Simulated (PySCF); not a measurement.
# C₄H₇BO: core binding energies at several levels of theory

How much do the core binding energies of C₄H₇BO (`BC(=C)OC=C`) depend on the level of theory, and what does each level cost?

Programs: PySCF 2.14.0, with density-fitted response routines of our own. Each step states its level of theory. These are calculated values for one molecule in the gas phase, unless marked as measured. Atoms are numbered from 0 throughout.

## 1. Starting geometry

13 atoms, charge 0, multiplicity 1; geometry from: GFN2-xTB. The atoms were then displaced at random by about 0.01 Å, so the start is not that level's minimum.

Bonds of the start (Å): B0–C1 1.56, C1–C2 1.36, C1–O3 1.41, O3–C4 1.33, C4–C5 1.33, B0–H6 1.17, B0–H7 1.14, C2–H8 1.04, C2–H9 1.09, C4–H10 1.07, C5–H11 1.08, C5–H12 1.07.

## 2. Optimising the geometry at PBE0-D3(BJ)/def2-SVP

Job settings and geometry (Å):

```
{"job": {"xc": "PBE0", "basis": "def2-SVP", "d3": "d3bj", "grid": 1, "shake": 0.01, "kind": "geom"}, "charge": 0, "multiplicity": 1}
B     -1.125690    -1.233960    -0.777980
C     -0.930910     0.210350    -0.217970
C     -1.946900     1.110590    -0.223620
O      0.239680     0.588440     0.472030
C      1.369580    -0.062690     0.210360
C      2.448530     0.149860     0.957320
H     -1.974240    -1.370740    -1.577860
H     -0.527950    -2.117260    -0.377490
H     -2.854500     0.908870    -0.695810
H     -1.845030     2.046670     0.322520
H      1.363410    -0.721880    -0.629770
H      3.383280    -0.344600     0.732580
H      2.406570     0.819460     1.795370
```

Launch:

```sh
$ OMP_NUM_THREADS=1 python probes_run.py task.json out
```

The driver reads the jobs from task.json and runs them one after another.

What it wrote:

```text
step   0  E = -256.12850708  max force = 0.043983
step   1  E = -256.13558144  max force = 0.010817
step   2  E = -256.13597707  max force = 0.007568
step   3  E = -256.13613652  max force = 0.005041
step   4  E = -256.13652375  max force = 0.001861
step   5  E = -256.13659447  max force = 0.002112
step   6  E = -256.13666331  max force = 0.000893
step   7  E = -256.13669603  max force = 0.000524
step   8  E = -256.13671155  max force = 0.000311
step   9  E = -256.13671722  max force = 0.000119
optimisation converged
```

It took 39 s on 1 thread of Arm Neoverse V2, shared host; peak memory 0.51 GiB.

Step by step:

```
step  energy from step 0 (eV)  largest force component (eV/Å)
   0                   0.0000                          2.2617
   1                  -0.1925                          0.5562
   2                  -0.2033                          0.3892
   3                  -0.2076                          0.2592
   4                  -0.2181                          0.0957
   5                  -0.2201                          0.1086
   6                  -0.2219                          0.0459
   7                  -0.2228                          0.0269
   8                  -0.2233                          0.0160
   9                  -0.2234                          0.0061
```

Close pairs (by a distance rule), those that changed most:

| bond | before (Å) | after (Å) | change (Å) |
| --- | --- | --- | --- |
| B0–H7 | 1.139 | 1.207 | +0.068 |
| C2–H8 | 1.043 | 1.090 | +0.047 |
| C1–O3 | 1.410 | 1.366 | -0.045 |
| B0–H6 | 1.174 | 1.206 | +0.032 |
| C4–H10 | 1.068 | 1.096 | +0.028 |
| O3–C4 | 1.330 | 1.353 | +0.023 |
| C5–H12 | 1.074 | 1.092 | +0.018 |
| B0–C1 | 1.561 | 1.545 | -0.016 |

The final coordinates are the input of the step that follows.

| at the end point | value |
| --- | --- |
| point group (found at 0.08 Å tolerance) | C1 |
| rotational constants (GHz, main isotopes) | 8.821, 2.243, 1.811 |
| dipole moment (D) | 0.73 |

## 3. Core-electron binding energies: SCAN, X2C

Job settings and geometry (Å):

```
{"job": {"kind": "xps"}, "charge": 0, "multiplicity": 1}
B     -1.239108    -1.094784    -0.825311
C     -0.858736     0.305972    -0.295212
C     -1.769480     1.298957    -0.408094
O      0.257141     0.580829     0.442622
C      1.354251    -0.204328     0.343308
C      2.391634    -0.069345     1.167525
H     -2.196996    -1.172225    -1.553454
H     -0.648340    -2.097412    -0.505886
H     -2.684672     1.131001    -0.975475
H     -1.620425     2.267234     0.080070
H      1.339331    -0.938677    -0.469496
H      3.270678    -0.699685     1.035237
H      2.381066     0.668124     1.972671
```

Method: delta-SCF UKS SCAN, pcX-2 on the ionised atom, pcseg-1 elsewhere, spin-free X2C.

What it wrote:

```text
ground state, core basis on atom 0 (B), 150 functions
  cycle   1  E = -256.51342731  |g| = 5.05e-01
  cycle   2  E = -256.46074408  |g| = 6.99e-01
  cycle   3  E = -256.57081489  |g| = 1.34e-01
  cycle   4  E = -256.57487996  |g| = 2.57e-02
  cycle   5  E = -256.57500783  |g| = 1.33e-02
  cycle   6  E = -256.57504434  |g| = 7.92e-03
  cycle   7  E = -256.57506068  |g| = 1.86e-03
  cycle   8  E = -256.57506260  |g| = 4.08e-04
  E(ground) = -256.58796401 Eh
hole in B 1s of atom 0
  cycle   1  E = -248.95428738  |g| = 1.15e+00
  cycle   2  E = -247.22284510  |g| = 1.94e+00
  cycle   3  E = -249.19823792  |g| = 5.51e-01
  cycle   4  E = -248.71874294  |g| = 8.21e-01
  cycle   5  E = -249.32584728  |g| = 2.88e-01
  cycle   6  E = -249.35158950  |g| = 2.22e-01
  cycle   7  E = -249.37716545  |g| = 2.03e-01
  cycle   8  E = -249.38742653  |g| = 1.66e-01
  cycle   9  E = -249.39659357  |g| = 1.31e-01
  cycle  10  E = -249.40461113  |g| = 8.24e-02
  cycle  11  E = -249.41036288  |g| = 2.75e-02
  cycle  12  E = -249.41074861  |g| = 1.82e-02
  cycle  13  E = -249.41103530  |g| = 8.39e-03
  cycle  14  E = -249.41111333  |g| = 3.86e-03
  cycle  15  E = -249.41113783  |g| = 2.97e-03
  cycle  16  E = -249.41115016  |g| = 9.80e-04
  cycle  17  E = -249.41115093  |g| = 4.10e-04
  E(ion) = -249.42275760 Eh   <S^2> = 1.5177   hole on atom = 1.000   binding energy = 194.975 eV
ground state, core basis on atom 1 (C), 150 functions
  cycle   1  E = -256.58705707  |g| = 5.80e-02
  cycle   2  E = -256.58675725  |g| = 3.46e-02
  cycle   3  E = -256.58629308  |g| = 5.21e-02
  cycle   4  E = -256.58713691  |g| = 6.35e-03
  cycle   5  E = -256.58714593  |g| = 1.78e-03
  cycle   6  E = -256.58714515  |g| = 4.48e-04
  E(ground) = -256.59915845 Eh
hole in C 1s of atom 1
  cycle   1  E = -245.28173792  |g| = 1.51e+00
  cycle   2  E = -242.68511525  |g| = 2.53e+00
  cycle   3  E = -245.42798487  |g| = 8.20e-01
  cycle   4  E = -245.64009214  |g| = 5.77e-01
  cycle   5  E = -245.80236368  |g| = 2.94e-01
  cycle   6  E = -245.84727999  |g| = 1.61e-01
  cycle   7  E = -245.85775541  |g| = 4.67e-02
  cycle   8  E = -245.85884895  |g| = 2.10e-02
  cycle   9  E = -245.85925332  |g| = 1.09e-02
  cycle  10  E = -245.85950108  |g| = 8.42e-03
  cycle  11  E = -245.85971150  |g| = 9.07e-03
  cycle  12  E = -245.85997593  |g| = 8.32e-03
  cycle  13  E = -245.86035314  |g| = 8.32e-03
  cycle  14  E = -245.86039484  |g| = 3.71e-03
  cycle  15  E = -245.86044928  |g| = 4.97e-03
  cycle  16  E = -245.86044989  |g| = 4.36e-03
  cycle  17  E = -245.86049234  |g| = 2.04e-03
  cycle  18  E = -245.86050389  |g| = 2.12e-03
  cycle  19  E = -245.86050739  |g| = 9.45e-04
  cycle  20  E = -245.86050857  |g| = 9.05e-04
  cycle  21  E = -245.86050884  |g| = 2.35e-04
  E(ion) = -245.87030737 Eh   <S^2> = 0.9520   hole on atom = 1.000   binding energy = 291.947 eV
ground state, core basis on atom 2 (C), 150 functions
  cycle   1  E = -256.58397201  |g| = 6.04e-02
  cycle   2  E = -256.58314735  |g| = 5.96e-02
  cycle   3  E = -256.58341161  |g| = 4.99e-02
  cycle   4  E = -256.58413325  |g| = 1.01e-02
  cycle   5  E = -256.58415612  |g| = 1.98e-03
  cycle   6  E = -256.58415552  |g| = 5.73e-04
  cycle   7  E = -256.58415609  |g| = 2.72e-04
  E(ground) = -256.59611671 Eh
hole in C 1s of atom 2
  cycle   1  E = -245.31587500  |g| = 1.51e+00
  cycle   2  E = -243.76295953  |g| = 2.10e+00
  cycle   3  E = -245.64590167  |g| = 6.79e-01
  cycle   4  E = -245.77594158  |g| = 4.79e-01
  cycle   5  E = -245.90114065  |g| = 1.60e-01
  cycle   6  E = -245.91472891  |g| = 9.65e-02
  cycle   7  E = -245.91840410  |g| = 2.21e-02
  cycle   8  E = -245.91882257  |g| = 8.84e-03
  cycle   9  E = -245.91887872  |g| = 7.36e-03
  cycle  10  E = -245.91893854  |g| = 3.92e-03
  cycle  11  E = -245.91899727  |g| = 3.28e-03
  cycle  12  E = -245.91904184  |g| = 2.66e-03
  cycle  13  E = -245.91908130  |g| = 1.87e-03
  cycle  14  E = -245.91908860  |g| = 9.43e-04
  cycle  15  E = -245.91909145  |g| = 4.79e-04
  E(ion) = -245.92982030 Eh   <S^2> = 0.8502   hole on atom = 1.000   binding energy = 290.245 eV
ground state, core basis on atom 3 (O), 150 functions
  cycle   1  E = -256.61306373  |g| = 9.73e-02
  cycle   2  E = -256.61223064  |g| = 7.51e-02
  cycle   3  E = -256.61223824  |g| = 7.28e-02
  cycle   4  E = -256.61327331  |g| = 1.41e-02
  cycle   5  E = -256.61332821  |g| = 2.92e-03
  cycle   6  E = -256.61333038  |g| = 9.95e-04
  cycle   7  E = -256.61333011  |g| = 2.20e-04
  E(ground) = -256.62334805 Eh
hole in O 1s of atom 3
  cycle   1  E = -235.96084470  |g| = 2.23e+00
  cycle   2  E = -234.88814424  |g| = 2.52e+00
  cycle   3  E = -236.46530942  |g| = 7.99e-01
  cycle   4  E = -236.57378606  |g| = 6.27e-01
  cycle   5  E = -236.79473404  |g| = 9.26e-02
  cycle   6  E = -236.79821463  |g| = 3.30e-02
  cycle   7  E = -236.79876467  |g| = 1.62e-02
  cycle   8  E = -236.79889427  |g| = 7.14e-03
  cycle   9  E = -236.79892246  |g| = 1.86e-03
  cycle  10  E = -236.79892548  |g| = 8.67e-04
  cycle  11  E = -236.79892683  |g| = 6.21e-04
  cycle  12  E = -236.79892908  |g| = 4.73e-04
  E(ion) = -236.80859106 Eh   <S^2> = 0.7633   hole on atom = 1.000   binding energy = 539.187 eV
ground state, core basis on atom 4 (C), 150 functions
  cycle   1  E = -256.58628259  |g| = 8.72e-02
  cycle   2  E = -256.58328698  |g| = 1.39e-01
  cycle   3  E = -256.58683390  |g| = 3.24e-02
  cycle   4  E = -256.58692007  |g| = 2.51e-02
  cycle   5  E = -256.58709864  |g| = 2.07e-03
  cycle   6  E = -256.58709987  |g| = 1.03e-03
  cycle   7  E = -256.58710073  |g| = 1.26e-04
  E(ground) = -256.59901576 Eh
hole in C 1s of atom 4
  cycle   1  E = -245.28073745  |g| = 1.51e+00
  cycle   2  E = -243.47810669  |g| = 2.37e+00
  cycle   3  E = -245.62610648  |g| = 5.94e-01
  cycle   4  E = -245.51962067  |g| = 6.88e-01
  cycle   5  E = -245.81516924  |g| = 2.67e-01
  cycle   6  E = -245.84343626  |g| = 1.36e-01
  cycle   7  E = -245.85091278  |g| = 5.19e-02
  cycle   8  E = -245.85248327  |g| = 1.77e-02
  cycle   9  E = -245.85281049  |g| = 9.77e-03
  cycle  10  E = -245.85303963  |g| = 7.81e-03
  cycle  11  E = -245.85322332  |g| = 5.27e-03
  cycle  12  E = -245.85329244  |g| = 2.33e-03
  cycle  13  E = -245.85329884  |g| = 1.31e-03
  cycle  14  E = -245.85330283  |g| = 5.29e-04
  cycle  15  E = -245.85330368  |g| = 4.77e-04
  E(ion) = -245.86384147 Eh   <S^2> = 0.8542   hole on atom = 1.000   binding energy = 292.119 eV
ground state, core basis on atom 5 (C), 150 functions
  cycle   1  E = -256.58475189  |g| = 6.15e-02
  cycle   2  E = -256.58402909  |g| = 5.87e-02
  cycle   3  E = -256.58447243  |g| = 4.21e-02
  cycle   4  E = -256.58491750  |g| = 1.33e-02
  cycle   5  E = -256.58495796  |g| = 1.50e-03
  cycle   6  E = -256.58495784  |g| = 6.57e-04
  cycle   7  E = -256.58495654  |g| = 1.03e-04
  E(ground) = -256.59676043 Eh
hole in C 1s of atom 5
  cycle   1  E = -245.35180405  |g| = 1.50e+00
  cycle   2  E = -244.19679031  |g| = 1.98e+00
  cycle   3  E = -245.73956918  |g| = 6.00e-01
  cycle   4  E = -245.85389732  |g| = 4.09e-01
  cycle   5  E = -245.92704077  |g| = 1.14e-01
  cycle   6  E = -245.93184654  |g| = 5.18e-02
  cycle   7  E = -245.93304186  |g| = 1.48e-02
  cycle   8  E = -245.93310388  |g| = 1.16e-02
  cycle   9  E = -245.93317843  |g| = 3.06e-03
  cycle  10  E = -245.93318651  |g| = 1.54e-03
  cycle  11  E = -245.93319000  |g| = 8.71e-04
  cycle  12  E = -245.93319108  |g| = 3.94e-04
  E(ion) = -245.94440407 Eh   <S^2> = 0.7796   hole on atom = 1.000   binding energy = 289.865 eV
```

Run time: 37 s. Hardware: 1 thread of Arm Neoverse V2, shared host; peak memory 0.53 GiB.

The holes in one table. −ε is the ground-state orbital energy:

| hole | stands for | environment | ΔSCF (eV) | −ε (eV) | ⟨S²⟩ |
| --- | --- | --- | --- | --- | --- |
| B1s on B0 | B0 | boron bonded to C, 2 H | 194.98 (doubtful) | 180.5 | 1.518 |
| C1s on C1 | C1 | alkene carbon bearing oxygen | 291.95 (doubtful) | 275.3 | 0.952 |
| C1s on C2 | C2 | β carbon of an enol-ether or enamine type C=C | 290.24 (doubtful) | 274.3 | 0.850 |
| O1s on O3 | O3 | ether oxygen | 539.19 | 518.0 | 0.763 |
| C1s on C4 | C4 | alkene carbon bearing oxygen | 292.12 (doubtful) | 275.3 | 0.854 |
| C1s on C5 | C5 | β carbon of an enol-ether or enamine type C=C | 289.87 | 273.3 | 0.780 |

Doubtful: the ion did not converge, its hole moved, or its ⟨S²⟩ is well above 0.75.

## 4. Core-electron binding energies: B3LYP, X2C

Same as in step 3 but for these lines:

```diff
@@ -1,2 +1,2 @@
-{"job": {"kind": "xps"}, "charge": 0, "multiplicity": 1}
+{"job": {"kind": "xps", "xc": "B3LYP"}, "charge": 0, "multiplicity": 1}
 B     -1.239108    -1.094784    -0.825311
```

Method: delta-SCF UKS B3LYP, pcX-2 on the ionised atom, pcseg-1 elsewhere, spin-free X2C.

What it wrote:

```text
ground state, core basis on atom 0 (B), 150 functions
  cycle   1  E = -256.66961722  |g| = 4.91e-01
  cycle   2  E = -256.62824037  |g| = 6.79e-01
  cycle   3  E = -256.72087793  |g| = 9.19e-02
  cycle   4  E = -256.72253049  |g| = 2.85e-02
  cycle   5  E = -256.72266011  |g| = 1.64e-02
  cycle   6  E = -256.72272972  |g| = 3.48e-03
  cycle   7  E = -256.72273362  |g| = 9.59e-04
  cycle   8  E = -256.72273274  |g| = 3.17e-04
  E(ground) = -256.72226913 Eh
hole in B 1s of atom 0
  cycle   1  E = -249.08779835  |g| = 1.16e+00
  cycle   2  E = -247.51410483  |g| = 1.87e+00
  cycle   3  E = -249.34385081  |g| = 5.34e-01
  cycle   4  E = -249.47169574  |g| = 3.20e-01
  cycle   5  E = -249.52612036  |g| = 7.96e-02
  cycle   6  E = -249.53012079  |g| = 5.21e-02
  cycle   7  E = -249.53209059  |g| = 3.13e-02
  cycle   8  E = -249.53341385  |g| = 2.25e-02
  cycle   9  E = -249.53420296  |g| = 6.82e-03
  cycle  10  E = -249.53429083  |g| = 4.05e-03
  cycle  11  E = -249.53429737  |g| = 3.63e-03
  cycle  12  E = -249.53430478  |g| = 1.46e-03
  cycle  13  E = -249.53430779  |g| = 8.85e-04
  cycle  14  E = -249.53430889  |g| = 1.61e-04
  E(ion) = -249.53381918 Eh   <S^2> = 1.3860   hole on atom = 1.000   binding energy = 195.608 eV
ground state, core basis on atom 1 (C), 150 functions
  cycle   1  E = -256.73232202  |g| = 4.51e-02
  cycle   2  E = -256.73220910  |g| = 3.03e-02
  cycle   3  E = -256.73231427  |g| = 2.12e-02
  cycle   4  E = -256.73241660  |g| = 6.66e-03
  cycle   5  E = -256.73242708  |g| = 7.63e-04
  cycle   6  E = -256.73242843  |g| = 2.27e-04
  E(ground) = -256.73221694 Eh
hole in C 1s of atom 1
  cycle   1  E = -245.43177904  |g| = 1.52e+00
  cycle   2  E = -243.32128499  |g| = 2.40e+00
  cycle   3  E = -245.70132189  |g| = 6.94e-01
  cycle   4  E = -245.88031766  |g| = 4.59e-01
  cycle   5  E = -245.97852725  |g| = 2.02e-01
  cycle   6  E = -245.99771257  |g| = 7.76e-02
  cycle   7  E = -246.00007812  |g| = 2.48e-02
  cycle   8  E = -246.00036207  |g| = 8.09e-03
  cycle   9  E = -246.00042023  |g| = 3.94e-03
  cycle  10  E = -246.00045169  |g| = 2.24e-03
  cycle  11  E = -246.00049016  |g| = 1.58e-03
  cycle  12  E = -246.00051226  |g| = 7.57e-04
  cycle  13  E = -246.00051556  |g| = 2.05e-04
  E(ion) = -246.00033427 Eh   <S^2> = 0.7845   hole on atom = 1.000   binding energy = 292.029 eV
ground state, core basis on atom 2 (C), 150 functions
  cycle   1  E = -256.72987209  |g| = 4.50e-02
  cycle   2  E = -256.72962781  |g| = 3.61e-02
  cycle   3  E = -256.72977035  |g| = 2.69e-02
  cycle   4  E = -256.72996396  |g| = 4.96e-03
  cycle   5  E = -256.72996929  |g| = 6.45e-04
  cycle   6  E = -256.72996935  |g| = 1.74e-04
  E(ground) = -256.72978019 Eh
hole in C 1s of atom 2
  cycle   1  E = -245.46495637  |g| = 1.51e+00
  cycle   2  E = -244.11253314  |g| = 2.06e+00
  cycle   3  E = -245.85317498  |g| = 5.95e-01
  cycle   4  E = -245.98098937  |g| = 3.76e-01
  cycle   5  E = -246.05251025  |g| = 1.04e-01
  cycle   6  E = -246.05686267  |g| = 4.37e-02
  cycle   7  E = -246.05767868  |g| = 7.95e-03
  cycle   8  E = -246.05771882  |g| = 4.19e-03
  cycle   9  E = -246.05773486  |g| = 2.36e-03
  cycle  10  E = -246.05774246  |g| = 1.42e-03
  cycle  11  E = -246.05774870  |g| = 7.86e-04
  cycle  12  E = -246.05774991  |g| = 3.56e-04
  E(ion) = -246.05754699 Eh   <S^2> = 0.7844   hole on atom = 1.000   binding energy = 290.406 eV
ground state, core basis on atom 3 (O), 150 functions
  cycle   1  E = -256.75717635  |g| = 6.88e-02
  cycle   2  E = -256.75668447  |g| = 5.66e-02
  cycle   3  E = -256.75691692  |g| = 4.42e-02
  cycle   4  E = -256.75733850  |g| = 5.37e-03
  cycle   5  E = -256.75734532  |g| = 9.41e-04
  cycle   6  E = -256.75734514  |g| = 1.74e-04
  E(ground) = -256.75726328 Eh
hole in O 1s of atom 3
  cycle   1  E = -236.12004140  |g| = 2.24e+00
  cycle   2  E = -235.35224713  |g| = 2.40e+00
  cycle   3  E = -236.78643022  |g| = 5.89e-01
  cycle   4  E = -236.83137077  |g| = 4.74e-01
  cycle   5  E = -236.94991183  |g| = 5.45e-02
  cycle   6  E = -236.95101471  |g| = 1.25e-02
  cycle   7  E = -236.95109959  |g| = 4.03e-03
  cycle   8  E = -236.95110631  |g| = 2.10e-03
  cycle   9  E = -236.95110845  |g| = 4.57e-04
  E(ion) = -236.95100079 Eh   <S^2> = 0.7571   hole on atom = 1.000   binding energy = 538.956 eV
ground state, core basis on atom 4 (C), 150 functions
  cycle   1  E = -256.73214750  |g| = 6.37e-02
  cycle   2  E = -256.73137125  |g| = 8.21e-02
  cycle   3  E = -256.73252711  |g| = 1.63e-02
  cycle   4  E = -256.73255175  |g| = 1.04e-02
  cycle   5  E = -256.73257954  |g| = 1.11e-03
  cycle   6  E = -256.73258126  |g| = 1.97e-04
  E(ground) = -256.73233892 Eh
hole in C 1s of atom 4
  cycle   1  E = -245.42987961  |g| = 1.51e+00
  cycle   2  E = -244.52251556  |g| = 2.01e+00
  cycle   3  E = -245.92540778  |g| = 3.82e-01
  cycle   4  E = -245.96230172  |g| = 2.37e-01
  cycle   5  E = -245.98871331  |g| = 9.06e-02
  cycle   6  E = -245.99229329  |g| = 2.45e-02
  cycle   7  E = -245.99259592  |g| = 7.95e-03
  cycle   8  E = -245.99265081  |g| = 4.56e-03
  cycle   9  E = -245.99269399  |g| = 2.23e-03
  cycle  10  E = -245.99272180  |g| = 1.17e-03
  cycle  11  E = -245.99273004  |g| = 4.84e-04
  E(ion) = -245.99249819 Eh   <S^2> = 0.7819   hole on atom = 1.000   binding energy = 292.246 eV
ground state, core basis on atom 5 (C), 150 functions
  cycle   1  E = -256.73058718  |g| = 4.34e-02
  cycle   2  E = -256.73046079  |g| = 2.77e-02
  cycle   3  E = -256.73048962  |g| = 2.52e-02
  cycle   4  E = -256.73064690  |g| = 4.03e-03
  cycle   5  E = -256.73065107  |g| = 5.56e-04
  cycle   6  E = -256.73065043  |g| = 1.89e-04
  E(ground) = -256.73032169 Eh
hole in C 1s of atom 5
  cycle   1  E = -245.49946412  |g| = 1.51e+00
  cycle   2  E = -244.65112044  |g| = 1.89e+00
  cycle   3  E = -245.95761495  |g| = 4.84e-01
  cycle   4  E = -246.01649442  |g| = 3.63e-01
  cycle   5  E = -246.07068970  |g| = 6.68e-02
  cycle   6  E = -246.07219309  |g| = 2.54e-02
  cycle   7  E = -246.07248941  |g| = 6.05e-03
  cycle   8  E = -246.07250623  |g| = 3.89e-03
  cycle   9  E = -246.07251670  |g| = 1.33e-03
  cycle  10  E = -246.07251864  |g| = 6.38e-04
  cycle  11  E = -246.07251934  |g| = 2.84e-04
  E(ion) = -246.07218415 Eh   <S^2> = 0.7660   hole on atom = 1.000   binding energy = 290.023 eV
```

Wall time 37 s (1 thread of Arm Neoverse V2, shared host); peak memory 0.6 GiB.

The holes in one table. −ε is the ground-state orbital energy:

```csv
hole,stands for,environment,ΔSCF (eV),−ε (eV),⟨S²⟩
B1s on B0,B0,"boron bonded to C, 2 H",195.61 (doubtful),184.0,1.386
C1s on C1,C1,alkene carbon bearing oxygen,292.03,278.6,0.784
C1s on C2,C2,β carbon of an enol-ether or enamine type C=C,290.41,277.6,0.784
O1s on O3,O3,ether oxygen,538.96,522.2,0.757
C1s on C4,C4,alkene carbon bearing oxygen,292.25,278.7,0.782
C1s on C5,C5,β carbon of an enol-ether or enamine type C=C,290.02,276.7,0.766
```

Doubtful: the ion did not converge, its hole moved, or its ⟨S²⟩ is well above 0.75.

(Continued in part 2 of 4.)
